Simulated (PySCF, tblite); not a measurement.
**C₅H₁₁BrGeO: geometry, infrared bands and NMR shifts**

Aim: predict the infrared bands and NMR shifts of C₅H₁₁BrGeO (`C=C(CBr)CC[O][GeH3]`).

Computed with tblite 0.8.0 and PySCF 2.14.0, with density-fitted response routines of our own, on a single molecule in the gas phase. Atoms count from 0, in the outputs and in this text.

### 1 Starting geometry

19 atoms, charge 0, multiplicity 1; geometry from: force field or distance geometry start.

Bonds of the start (Å): C0–C1 1.35, C1–C2 1.50, C2–Br3 1.93, C1–C4 1.50, C4–C5 1.52, C5–O6 1.41, O6–Ge7 1.81, C0–H8 1.08, C0–H9 1.10, C2–H10 1.12, C2–H11 1.11, C4–H12 1.11, C4–H13 1.12, C5–H14 1.11, C5–H15 1.10, Ge7–H16 1.55, Ge7–H17 1.56, Ge7–H18 1.55.

### 2 Relaxing the molecule with GFN2-xTB

Job settings and geometry (Å):

```
{"job": {"kind": "relax", "xc": "GFN2-xTB", "basis": "xTB"}, "charge": 0, "multiplicity": 1}
C     -2.025700    -1.063700     0.318400
C     -1.515900     0.089800    -0.153500
C     -1.957500     1.398200     0.436700
Br    -1.351400     1.593300     2.254100
C     -0.499600     0.052400    -1.260800
C      0.861200    -0.436700    -0.783900
O      1.370700     0.460800     0.177200
Ge     2.962600    -0.173300     0.751700
H     -1.728000    -2.021800    -0.093200
H     -2.777300    -1.055300     1.119600
H     -3.078500     1.462000     0.407900
H     -1.567100     2.252600    -0.147900
H     -0.380800     1.066600    -1.702800
H     -0.860200    -0.614100    -2.081500
H      0.749100    -1.451400    -0.354700
H      1.544700    -0.479400    -1.649200
H      3.553600     0.798900     1.798900
H      2.758000    -1.575600     1.400900
H      3.932200    -0.294100    -0.445200
```

Started as:

```
$ OMP_NUM_THREADS=1 python probes_run.py task.json out
```

This one command runs all jobs of the session in turn.

Log:

```text
step      E/eV     max force
  0    -717.33723    1.480
  1    -717.43662    0.953
  2    -717.49413    0.585
  3    -717.52077    0.318
  4    -717.53710    0.276
  5    -717.54350    0.240
  6    -717.54924    0.198
  7    -717.55292    0.175
  8    -717.55823    0.200
  9    -717.56283    0.197
 10    -717.56683    0.125
 11    -717.56997    0.152
 12    -717.57352    0.167
 13    -717.57837    0.214
 14    -717.58452    0.190
 15    -717.59073    0.187
 16    -717.59586    0.159
 17    -717.60002    0.150
 18    -717.60405    0.165
 19    -717.60798    0.176
 20    -717.61112    0.153
 21    -717.61349    0.105
 22    -717.61582    0.119
 23    -717.61886    0.156
 24    -717.62274    0.187
 25    -717.62633    0.141
 26    -717.62855    0.094
 27    -717.62976    0.078
 28    -717.63061    0.095
 29    -717.63141    0.099
 30    -717.63209    0.062
 31    -717.63257    0.053
 32    -717.63296    0.046
 33    -717.63341    0.070
 34    -717.63398    0.080
 35    -717.63459    0.059
 36    -717.63511    0.058
 37    -717.63560    0.055
 38    -717.63618    0.064
 39    -717.63695    0.086
 40    -717.63791    0.081
 41    -717.63896    0.084
 42    -717.63995    0.075
 43    -717.64079    0.081
 44    -717.64162    0.069
 45    -717.64270    0.080
 46    -717.64425    0.107
 47    -717.64640    0.149
 48    -717.64894    0.137
 49    -717.65154    0.139
 50    -717.65409    0.133
 51    -717.65711    0.187
 52    -717.66154    0.271
 53    -717.66666    0.254
 54    -717.67065    0.133
 55    -717.67295    0.116
 56    -717.67382    0.139
 57    -717.67549    0.106
 58    -717.67678    0.070
 59    -717.67787    0.063
 60    -717.67872    0.065
 61    -717.67974    0.065
 62    -717.68123    0.089
 63    -717.68315    0.102
 64    -717.68506    0.101
 65    -717.68674    0.100
 66    -717.68869    0.099
 67    -717.69152    0.128
 68    -717.69657    0.215
 69    -717.70292    0.311
 70    -717.70885    0.231
 71    -717.71472    0.138
 72    -717.71797    0.092
 73    -717.72015    0.109
 74    -717.72359    0.116
 75    -717.72811    0.118
 76    -717.73091    0.139
 77    -717.73464    0.124
 78    -717.73798    0.115
 79    -717.74106    0.122
 80    -717.74367    0.120
 81    -717.74683    0.153
 82    -717.75041    0.160
 83    -717.75370    0.107
 84    -717.75666    0.114
 85    -717.75895    0.107
 86    -717.76223    0.141
 87    -717.76500    0.129
 88    -717.76801    0.121
 89    -717.77085    0.122
 90    -717.77322    0.126
 91    -717.77481    0.081
 92    -717.77593    0.078
 93    -717.77697    0.076
 94    -717.77820    0.115
 95    -717.77962    0.118
 96    -717.78082    0.100
 97    -717.78168    0.072
 98    -717.78255    0.082
 99    -717.78330    0.072
100    -717.78385    0.048
101    -717.78422    0.044
102    -717.78454    0.041
103    -717.78486    0.056
104    -717.78511    0.035
105    -717.78527    0.029
106    -717.78537    0.028
107    -717.78546    0.026
108    -717.78553    0.027
109    -717.78559    0.027
110    -717.78564    0.017
111    -717.78569    0.021
112    -717.78572    0.013
113    -717.78575    0.014
114    -717.78577    0.008
```

Relaxation path: (not every step is listed)

```csv
step,energy from step 0 (eV),largest force (eV/Å)
0,0.0000,1.4798
1,-0.0994,0.9532
2,-0.1569,0.5849
3,-0.1835,0.3185
4,-0.1999,0.2760
5,-0.2063,0.2399
6,-0.2120,0.1982
7,-0.2157,0.1752
8,-0.2210,0.1996
18,-0.2668,0.1654
28,-0.2934,0.0953
38,-0.2989,0.0643
48,-0.3117,0.1365
58,-0.3396,0.0702
68,-0.3593,0.2152
78,-0.4008,0.1149
88,-0.4308,0.1209
98,-0.4453,0.0819
108,-0.4483,0.0273
109,-0.4484,0.0268
110,-0.4484,0.0168
111,-0.4485,0.0210
112,-0.4485,0.0131
113,-0.4485,0.0136
114,-0.4485,0.0084
```

Distances of close pairs at the start and the end, largest changes first:

| bond | before (Å) | after (Å) | change (Å) |
| --- | --- | --- | --- |
| Ge7–H17 | 1.559 | 1.498 | -0.060 |
| Ge7–H16 | 1.546 | 1.488 | -0.058 |
| O6–Ge7 | 1.807 | 1.760 | -0.048 |
| Ge7–H18 | 1.545 | 1.507 | -0.038 |
| C2–Br3 | 1.926 | 1.962 | +0.036 |
| C2–H10 | 1.123 | 1.090 | -0.033 |
| C4–H13 | 1.117 | 1.091 | -0.027 |
| C0–C1 | 1.347 | 1.325 | -0.022 |

The final coordinates are the input of the step that follows.

### 3 Infrared spectrum with GFN2-xTB

Job settings and geometry (Å):

```
{"job": {"kind": "ir", "xc": "GFN2-xTB", "basis": "xTB"}, "charge": 0, "multiplicity": 1}
C     -2.262073    -1.031978     0.193410
C     -1.438722    -0.057734    -0.164411
C     -1.244668     1.157124     0.690720
Br    -0.576454     0.701156     2.478355
C     -0.622973    -0.115448    -1.425238
C      0.826011    -0.536718    -1.136017
O      1.486908     0.478810    -0.422155
Ge     2.598484     0.262984     0.924612
H     -2.408832    -1.903336    -0.420575
H     -2.811208    -0.998370     1.119817
H     -2.183045     1.685078     0.861687
H     -0.502786     1.831630     0.270321
H     -0.604775     0.864552    -1.907116
H     -1.057346    -0.840476    -2.114343
H      0.818784    -1.480719    -0.576247
H      1.345525    -0.708168    -2.086983
H      2.533487     1.612904     1.547111
H      2.121883    -0.873988     1.776446
H      3.971997    -0.038054     0.383143
```

Log:

```text
mode    cm-1     km/mol
  1      -2.7      0.50
  2      53.4      2.20
  3      64.1      0.83
  4     138.6     10.49
  5     150.7      3.99
  6     177.0      5.13
  7     202.1      0.34
  8     217.2      0.65
  9     283.9      6.62
 10     374.4     22.18
 11     427.3      0.55
 12     502.4     18.21
 13     551.3     66.47
 14     573.7     87.83
 15     607.5    116.82
 16     649.6      7.42
 17     726.5      1.49
 18     743.5    195.03
 19     797.6    240.55
 20     824.4      1.46
 21     846.0    108.78
 22     869.8      3.60
 23     906.8     13.45
 24     917.5     11.01
 25     953.5      9.18
 26    1000.4      7.29
 27    1059.5     13.82
 28    1077.4    101.76
 29    1133.2      5.39
 30    1173.1     20.39
 31    1222.3     33.36
 32    1235.1      4.07
 33    1273.2      3.04
 34    1313.3      3.76
 35    1344.1      9.44
 36    1409.5      3.32
 37    1418.7      4.68
 38    1465.9      5.21
 39    1483.0      0.76
 40    1708.9     11.79
 41    1927.8    202.74
 42    2001.3    552.65
 43    2095.8    361.04
 44    2877.1     57.15
 45    2901.3     57.12
 46    2977.6     22.77
 47    2981.8      6.03
 48    2995.1     32.68
 49    3024.0      2.36
 50    3106.9      7.88
 51    3136.8     35.13
```

The strongest bands and the atoms that carry them (share of the mass-weighted mode):

```csv
cm⁻¹,km/mol,atoms
608,116.8,"H16 37 %, O6 20 %, H17 14 %, H18 13 %"
744,195.0,"H16 42 %, H17 40 %, H18 14 %"
798,240.6,"H16 48 %, H17 26 %, H18 23 %"
846,108.8,"H18 48 %, H17 37 %, H16 13 %"
1077,101.8,"C5 46 %, O6 23 %, C4 17 %"
1928,202.7,"H18 77 %, H17 17 %"
2001,552.6,"H17 73 %, H18 20 %"
2096,361.0,H16 88 %
```

### 4 Nuclear shieldings: PBE0/pcSseg-1

Settings changed since step 3:

```diff
@@ -1,2 +1,2 @@
-{"job": {"kind": "ir", "xc": "GFN2-xTB", "basis": "xTB"}, "charge": 0, "multiplicity": 1}
+{"job": {"kind": "nmr", "xc": "PBE0", "basis": "pcSseg-1"}, "charge": 0, "multiplicity": 1}
 C     -2.262073    -1.031978     0.193410
```

Method: GIAO PBE0/pcSseg-1 NMR shielding, non-relativistic, gas phase.

Log:

```text
coarse grid: 73024 points
cycle   1  E = -4921.9543686459  dE = -1.001e+00  |g| = 1.291e+00  |ddm| = 4.050e+00
cycle   2  E = -4921.7368757486  dE =  2.175e-01  |g| = 1.553e+00  |ddm| = 1.758e+00
cycle   3  E = -4922.0743379542  dE = -3.375e-01  |g| = 3.833e-01  |ddm| = 1.427e+00
cycle   4  E = -4922.0989347727  dE = -2.460e-02  |g| = 9.722e-02  |ddm| = 3.084e-01
cycle   5  E = -4922.1000396999  dE = -1.105e-03  |g| = 2.538e-02  |ddm| = 8.567e-02
cycle   6  E = -4922.1001348682  dE = -9.517e-05  |g| = 1.145e-02  |ddm| = 2.668e-02
cycle   7  E = -4922.1001657067  dE = -3.084e-05  |g| = 2.098e-03  |ddm| = 1.123e-02
cycle   8  E = -4922.1001666583  dE = -9.516e-07  |g| = 3.495e-04  |ddm| = 2.157e-03
final grid: 152456 points
cycle   9  E = -4922.1001600444  dE = -8.195e-08  |g| = 4.018e-04  |ddm| = 2.679e-03
cycle  10  E = -4922.1001600151  dE =  2.938e-08  |g| = 5.284e-04  |ddm| = 8.175e-04
cycle  11  E = -4922.1001600811  dE = -6.601e-08  |g| = 8.826e-05  |ddm| = 5.012e-04
cycle  12  E = -4922.1001600827  dE = -1.670e-09  |g| = 1.004e-05  |ddm| = 7.451e-05
cycle  13  E = -4922.1001600827  dE = -1.455e-11  |g| = 5.022e-06  |ddm| = 1.504e-05
converged SCF energy = -4922.1001600827

GIAO shielding tensors (ppm)
atom      isotropic    diamagn.    paramagn.     s11        s22        s33       span
  0 C       59.379     251.785    -192.405    -56.522     80.268    154.392    210.914
  1 C       25.769     260.594    -234.825    -97.708     19.126    155.889    253.597
  2 C      140.312     245.152    -104.840    116.336    146.923    157.677     41.341
  3 Br    2132.800    3125.237    -992.437   1398.845   2070.529   2929.025   1530.181
  4 C      140.225     247.264    -107.039    130.443    140.255    149.977     19.534
  5 C      109.395     243.717    -134.321     83.680     98.271    146.235     62.555
  6 O      334.691     404.979     -70.288    284.426    341.502    378.146     93.719
  7 Ge    1388.067    2756.196   -1368.129   1263.398   1291.377   1609.427    346.029
  8 H       26.004      31.293      -5.289     22.211     24.958     30.843      8.632
  9 H       25.784      31.002      -5.218     21.488     24.339     31.525     10.037
 10 H       27.347      29.044      -1.697     21.312     25.941     34.789     13.478
 11 H       27.545      30.643      -3.098     24.639     25.262     32.736      8.097
 12 H       29.261      30.379      -1.119     26.678     27.412     33.692      7.014
 13 H       29.641      31.341      -1.700     25.072     28.360     35.490     10.418
 14 H       28.136      31.506      -3.370     23.469     27.710     33.228      9.759
 15 H       27.217      29.255      -2.038     21.492     27.089     33.069     11.577
 16 H       26.695      29.272      -2.576     19.842     23.734     36.510     16.668
 17 H       26.506      29.266      -2.760     19.408     25.004     35.107     15.699
 18 H       26.730      28.058      -1.328     19.568     21.732     38.889     19.321
```

It took 2.3 min on 1 thread of Arm Neoverse N1, shared host; peak memory 1.2 GiB.

Shifts follow as δ = σ(reference) − σ, with reference shieldings (ppm) from runs at the same level and on the same kind of geometry: 1H TMS 31.72, 13C TMS 186.9, 17O H2O 336.1, 73Ge GeMe4 1331, 79Br HBr 2622. The references are single molecules in the gas phase, so shifts against H2O, NH3, PH3, H3PO4 or CFCl3 are not on the usual liquid scales and can be off by tens of ppm. Atoms listed in one row are averaged.

```
        atoms                                  environment  σ (ppm)  δ (ppm)
           C1              fully substituted alkene carbon     25.8    161.2
           C0                         terminal =CH2 carbon     59.4    127.5
           C5                          sp3 CH2 bonded to O    109.4     77.5
           C4                              allylic sp3 CH2    140.2     46.7
           C2                 allylic sp3 CH2 bonded to Br    140.3     46.6
           H9           hydrogen on a terminal =CH2 carbon    25.78     5.93
           H8           hydrogen on a terminal =CH2 carbon    26.00     5.71
H16, H17, H18          hydrogen on a germanium bonded to O    26.64     5.07
     H10, H11  hydrogen on an allylic sp3 CH2 bonded to Br    27.45     4.27
     H14, H15           hydrogen on an sp3 CH2 bonded to O    27.68     4.04
     H12, H13               hydrogen on an allylic sp3 CH2    29.45     2.27
          Br3                          bromine bonded to C     2133      489
           O6                       oxygen bonded to C, Ge    334.7      1.4
          Ge7                   germanium bonded to O, 3 H     1388      -57
```

The run also stored atomic charges by several schemes (e):

| atoms | Mulliken | IAO | Hirshfeld | ESP fit |
| --- | --- | --- | --- | --- |
| C0 | -0.01 | -0.32 | -0.11 | -0.60 |
| C1 | -0.43 | 0.02 | 0.00 | 0.44 |
| C2 | -0.09 | -0.29 | -0.05 | -0.75 |
| Br3 | -0.18 | -0.07 | -0.02 | -0.06 |
| C4 | -0.13 | -0.27 | -0.07 | -0.44 |
| C5 | 0.12 | -0.04 | 0.00 | 0.23 |
| O6 | -0.75 | -0.63 | -0.24 | -0.44 |
| Ge7 | 0.52 | 0.73 | 0.37 | 0.45 |

Mayer bond orders: C0–C1 1.96, C1–C2 1.00, C2–Br3 1.00, C1–C4 1.05, C4–C5 1.03, C5–O6 0.91, O6–Ge7 0.77.

The fields below are evaluated on a grid from the run's orbitals.

Frontier orbitals at PBE0/pcSseg-1, with the share of their density that lies nearest to each atom:

| orbital | energy (eV) | lies on |
| --- | --- | --- |
| HOMO | -7.12 | C0 25 %; C1 18 %; Br3 18 % |
| LUMO | -0.73 | Br3 26 %; C0, C1, C2 about 17 % each |

ELF in a plane through or near 7 of the atoms.

Values, 10 rows by 14 columns:
```
0.00 0.00 0.00 0.00 0.00 0.00 0.00 0.00 0.00 0.00 0.00 0.00 0.00 0.00
0.00 0.00 0.00 0.00 0.00 0.01 0.46 0.63 0.36 0.00 0.00 0.00 0.00 0.00
0.00 0.00 0.00 0.36 0.22 0.05 0.85 0.77 0.41 0.01 0.00 0.00 0.00 0.00
0.00 0.00 0.04 0.99 1.00 0.06 0.59 0.71 0.61 0.47 0.00 0.00 0.00 0.00
0.00 0.01 0.11 0.45 0.20 0.21 0.07 0.35 0.94 0.32 0.23 0.03 0.00 0.00
0.00 0.10 0.97 0.89 0.17 0.74 0.65 0.23 0.63 0.75 0.64 0.09 0.00 0.00
0.00 0.01 0.74 0.64 0.09 0.27 0.11 0.87 0.60 0.23 0.02 0.00 0.00 0.00
0.00 0.00 0.00 0.00 0.00 0.88 1.00 0.08 0.99 0.98 0.00 0.00 0.00 0.00
0.00 0.00 0.00 0.00 0.00 0.22 0.70 0.00 0.04 0.01 0.00 0.00 0.00 0.00
0.00 0.00 0.00 0.00 0.00 0.00 0.00 0.00 0.00 0.00 0.00 0.00 0.00 0.00
```
The map spans 13.1 Å across and 10.4 Å up, centred on the molecule. Atoms in the plane (x, y in Å): C1 (1.4, 0.1), C4 (0.8, -1.2), C5 (-0.6, -1.4), O6 (-1.5, -0.4), H13 (1.4, -2.0), H15 (-0.9, -2.4), H16 (-2.9, 1.6).

log10 of the density (e/Å³) in the same plane.

Values, 10 rows by 14 columns:
```
-4.0 -4.0 -4.0 -4.0 -4.0 -4.0 -3.4 -3.1 -3.5 -4.0 -4.0 -4.0 -4.0 -4.0
-4.0 -4.0 -4.0 -4.0 -3.8 -2.8 -1.7 -1.4 -1.8 -3.1 -4.0 -4.0 -4.0 -4.0
-4.0 -4.0 -3.3 -2.3 -2.0 -1.8 -0.6 -0.2 -0.8 -1.9 -3.2 -4.0 -4.0 -4.0
-4.0 -3.6 -2.4 -0.9 -0.4 -1.3 -0.8 -0.1 -0.1 -1.0 -2.4 -3.5 -4.0 -4.0
-4.0 -2.9 -1.8 -0.6  0.1 -0.7 -1.2 -0.5  0.2 -0.6 -1.5 -2.5 -4.0 -4.0
-4.0 -2.5 -1.2 -0.5 -0.3  0.6 -0.1 -0.6  0.3 -0.2 -1.3 -2.3 -4.0 -4.0
-4.0 -3.0 -2.0 -1.6 -1.4 -0.5  0.4  0.2  0.2 -1.0 -2.1 -3.1 -4.0 -4.0
-4.0 -4.0 -3.3 -3.0 -2.5 -0.9  0.2 -1.0 -0.3 -1.1 -2.9 -4.0 -4.0 -4.0
-4.0 -4.0 -4.0 -4.0 -3.4 -2.3 -1.8 -2.5 -2.5 -2.9 -4.0 -4.0 -4.0 -4.0
-4.0 -4.0 -4.0 -4.0 -4.0 -4.0 -3.7 -4.0 -4.0 -4.0 -4.0 -4.0 -4.0 -4.0
```
The map spans 13.1 Å across and 10.4 Å up, centred on the molecule. Atoms in the plane (x, y in Å): C1 (1.4, 0.1), C4 (0.8, -1.2), C5 (-0.6, -1.4), O6 (-1.5, -0.4), H13 (1.4, -2.0), H15 (-0.9, -2.4), H16 (-2.9, 1.6).

On the surface of density 0.002 e/bohr³ the electrostatic potential runs from -1.05 V near O6 to 1.19 V near H18.

### 5 Summary of results

| quantity | value |
| --- | --- |
| strongest single infrared mode (GFN2-xTB) | 2001 cm⁻¹, 553 km/mol |
| zero-point energy (GFN2-xTB) | 88.5 kcal/mol |
| 13C shifts against TMS (PBE0/pcSseg-1) | 161.2, 127.5, 77.5, 46.7, 46.6 ppm |
| 1H shifts against TMS (PBE0/pcSseg-1, means over atoms taken as alike) | 5.93, 5.71, 5.07, 4.27, 4.04, 2.27 ppm |
| 79Br shifts against HBr (PBE0/pcSseg-1) | 489 ppm |
| 17O shifts against H2O (PBE0/pcSseg-1) | 1.4 ppm |
| 73Ge shifts against GeMe4 (PBE0/pcSseg-1) | -57 ppm |
| surface potential, least and greatest | -1.05 V and 1.19 V |

**Reading.** The optimisation took 114 steps and gained 0.449 eV; among the close pairs (by a distance rule), Ge7–H17 changed most, from 1.559 to 1.498 Å. The lowest mode is slightly imaginary (3i cm⁻¹), a soft motion within the noise of the Hessian, so the minimum is not strictly shown. The strongest single mode, at 2001 cm⁻¹, moves mainly H17. GFN2-xTB is a fitted tight-binding method: band positions and strengths are rough. Its intensities can rank the bands wrongly. C2 stands next to heavy halogen, whose spin-orbit shielding this run leaves out, so the computed shift lies too far downfield, most of all for carbon beside Br or I. C1 (fully substituted alkene carbon) lies farthest downfield among carbon, at 161.2 ppm; as expected for a trigonal carbon in a double bond. At PBE0/pcSseg-1: The widest tensor belongs to Br3: span 1530 ppm, with a paramagnetic part of -992 ppm. At PBE0/pcSseg-1, counted by nearest atom on the grid, the HOMO lies on C0 25 %; C1 18 %, the LUMO on Br3 26 %; C0, C1, C2 about 17 % each. Spin-orbit coupling is left out, which matters for shieldings and couplings at and beside the heavy atoms.
